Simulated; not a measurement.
Write a Python script for the program's Python interface that makes a rigid torsion scan of H8N2Si2, SMILES N[SiH2]N[SiH3]. Settings (for the species named): CAM-B3LYP, def2-SVP basis, multiplicity 1.

```json
{"atom": "N", "x (Å)": "-1.4452", "y (Å)": "1.4480", "z (Å)": "0.5956"}
{"atom": "Si", "x (Å)": "-0.9058", "y (Å)": "0.1620", "z (Å)": "-0.2691"}
{"atom": "N", "x (Å)": "0.6251", "y (Å)": "0.2283", "z (Å)": "0.3242"}
{"atom": "Si", "x (Å)": "1.5887", "y (Å)": "-1.1233", "z (Å)": "-0.1857"}
{"atom": "H", "x (Å)": "-2.3647", "y (Å)": "1.7878", "z (Å)": "0.1447"}
{"atom": "H", "x (Å)": "-0.8346", "y (Å)": "2.2684", "z (Å)": "0.4342"}
{"atom": "H", "x (Å)": "-1.6155", "y (Å)": "-1.0305", "z (Å)": "0.1665"}
{"atom": "H", "x (Å)": "-0.9118", "y (Å)": "0.5099", "z (Å)": "-1.7089"}
{"atom": "H", "x (Å)": "0.5950", "y (Å)": "0.2335", "z (Å)": "1.3918"}
{"atom": "H", "x (Å)": "0.8755", "y (Å)": "-2.3535", "z (Å)": "0.3800"}
{"atom": "H", "x (Å)": "2.8661", "y (Å)": "-1.0294", "z (Å)": "0.4053"}
{"atom": "H", "x (Å)": "1.6041", "y (Å)": "-1.1563", "z (Å)": "-1.6445"}
```

`torsion_h8n2si2.py`
```python
"""Energy of H8N2Si2 as one group turns about a bond."""

from dataclasses import dataclass

import dft as az
from ase import Atoms


@dataclass
class Settings:
    basis: str = "def2-SVP"
    xc: str = "cam_b3lyp"
    force_tol: float = 0.02


opts = Settings()


def main() -> None:
    atoms = Atoms(["N", "Si", "N", "Si", "H", "H", "H", "H", "H", "H", "H", "H"], positions=[
        (-1.4452, 1.448, 0.5956),
        (-0.9058, 0.162, -0.2691),
        (0.6251, 0.2283, 0.3242),
        (1.5887, -1.1233, -0.1857),
        (-2.3647, 1.7878, 0.1447),
        (-0.8346, 2.2684, 0.4342),
        (-1.6155, -1.0305, 0.1665),
        (-0.9118, 0.5099, -1.7089),
        (0.595, 0.2335, 1.3918),
        (0.8755, -2.3535, 0.38),
        (2.8661, -1.0294, 0.4053),
        (1.6041, -1.1563, -1.6445),
    ])

    # start the scan from a relaxed geometry
    first = (
        az.Crystal.molecule_from_ase(atoms).calculation()
        .basis(gaussian=opts.basis)
        .functional(opts.xc)
        .relax(force_tolerance=opts.force_tol, max_steps=80)
    )
    atoms.positions = first.run(threads=1).report["positions_ang"]

    start = atoms.get_dihedral(0, 1, 2, 3)
    energies = {}
    for turn in range(0, 360, 30):
        turned = atoms.copy()
        turned.set_dihedral(0, 1, 2, 3, start + turn, indices=[2, 3, 8, 9, 10, 11])
        calc = az.Crystal.molecule_from_ase(turned).calculation()
        calc = calc.basis(gaussian=opts.basis).functional(opts.xc)
        energies[round((start + turn) % 360)] = calc.run(threads=1).report["free_energy_ev"]
    floor = min(energies.values())
    print("dihedral N0-Si1-N2-Si3 (deg)   E - E(min) (eV)")
    for angle, e in sorted(energies.items()):
        print(f"{angle:8d} {(e - floor):14.3f}  " + "#" * int(30 * (e - floor) / max(max(energies.values()) - floor, 1e-9)))


if __name__ == "__main__":
    main()
```

```console
$ python torsion_h8n2si2.py
dihedral N0-Si1-N2-Si3 (deg)   E - E(min) (eV)
      14          0.064  #########
      44          0.009  #
      74          0.054  ########
     104          0.144  #####################
     134          0.200  #############################
     164          0.161  #######################
     194          0.056  ########
     224          0.000
     254          0.051  #######
     284          0.157  #######################
     314          0.202  ##############################
     344          0.156  #######################
```

The lowest point is at 224° and the highest at 314°, 0.202 eV (19.5 kJ/mol) above it, with the rest of the molecule held.

The scan is rigid and the energies are electronic, in a modest basis. With rigid groups the curve can differ much from the relaxed path, the start wasn't checked as a minimum of this torsion, and equivalent turns needn't return to the same energy. It ran for 2.1 min on 1 thread of Arm Neoverse V2 (shared host), peak memory 0.34 GiB.
